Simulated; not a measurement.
**AlFH2OSe: vertical spin-state energies from a Python script**

Which spin state of AlFH2OSe lies lowest at this geometry? Aim: vertical spin-state energies, for AlFH2OSe, run from a script. SMILES: [OH][Al]([F])[SeH].

Computed with an electronic-structure code through its Python package. Level of theory: PBE/def2-SVP.

## Step 1: The system

Bond lengths: O1–Al2 1.850 Å, Al2–F3 1.777 Å, Al2–Se4 2.333 Å, O1–H5 1.003 Å, Se4–H6 1.520 Å. Angles: O1–Al2–F3 118.6°, O1–Al2–Se4 121.6°, F3–Al2–Se4 119.7°, Al2–O1–H5 103.7°, Al2–Se4–H6 94.1°.

The script holds or builds the structure itself.

## Step 2: The code

run_spin.py

```python
# -*- coding: utf-8 -*-
"""Vertical spin-state energies of AlFH2OSe."""

import dft as az

geometry_ang = [
    ("O", (1.1924, -0.4551, -1.3611)),
    ("Al", (0.1366, -0.5839, 0.1524)),
    ("F", (0.8253, -1.3315, 1.6098)),
    ("Se", (-2.051, 0.2265, 0.1912)),
    ("H", (1.5833, 0.4664, -1.3008)),
    ("H", (-1.6446, 1.6135, 0.6623)),
]
alfh2ose = az.Crystal.molecule()
for symbol, xyz in geometry_ang:
    alfh2ose = alfh2ose.atom(symbol, xyz)

calc = alfh2ose.calculation()
calc = calc.basis(gaussian="def2-SVP")
calc = calc.functional("PBE")
found = {}
for unpaired in [0, 2]:
    data = calc.spin("collinear", total=unpaired).run(threads=1).report
    s = unpaired / 2
    found[unpaired] = data["free_energy_ev"]
    print(f"2S+1 = {unpaired + 1}: E = {found[unpaired]:.5f} eV, <S^2> = {abs(data['mean_field']['state']['spin_squared']):.3f} (pure state {s * (s + 1):.2f})")
lowest = min(found, key=found.get)
for unpaired, e in found.items():
    print(f"multiplicity {unpaired + 1}: {23.060548 * (e - found[lowest]):.1f} kcal/mol above the lowest")
```

## Step 3: What the engine is handed

The package turns the script's settings into the engine's input (first run):

```yaml
crystal:
  periodic: [false, false, false]
  atoms:
    - { symbol: O, position_ang: [1.1924, -0.4551, -1.3611] }
    - { symbol: Al, position_ang: [0.1366, -0.5839, 0.1524] }
    - { symbol: F, position_ang: [0.8253, -1.3315, 1.6098] }
    - { symbol: Se, position_ang: [-2.051, 0.2265, 0.1912] }
    - { symbol: H, position_ang: [1.5833, 0.4664, -1.3008] }
    - { symbol: H, position_ang: [-1.6446, 1.6135, 0.6623] }
basis:
  gaussian:
    orbitals: def2-SVP
hamiltonian:
  xc: pbe
magnetization:
  spin_polarized: true
  initial_magnetization: 0.0
```

## Step 4: Launch

The run is started by

```console
$ python run_spin.py
```

Standard output:

```text
2S+1 = 1: E = -76714.75935 eV, <S^2> = 0.000 (pure state 0.00)
2S+1 = 3: E = -76710.81098 eV, <S^2> = 2.003 (pure state 2.00)
multiplicity 1: 0.0 kcal/mol above the lowest
multiplicity 3: 91.1 kcal/mol above the lowest
```

Run time: 17 s. Hardware: 1 thread of Arm Neoverse V1, shared host; peak memory 0.21 GiB.

## Step 5: Inputs of later runs

The engine's inputs for the other runs:

Run 2, against run 1:

```diff
@@ -17 +17 @@
-  initial_magnetization: 0.0
+  initial_magnetization: 2.0
```

## Step 6: The runs side by side

One row for each of the 2 runs:

```tsv
run	2S+1	energy from run 1 (eV)	<S²>	SCF cycles	CPU time (s)
1	1	0.0000	0.00	18	3.6
2	3	3.9484	2.00	85	13
```

## Step 7: Results

```
        quantity             value
   runs compared                 2
          lowest  run 1 (2S+1 = 1)
next above it by          3.948 eV
```

What this shows: In order: multiplicity 1 (+0.00 eV) and multiplicity 3 (+3.95 eV), all at the one geometry. The geometry is a force-field or estimated start, not a minimum of this method, and the basis set is short of its limit. All parts are taken at fixed geometry, without zero-point energy.
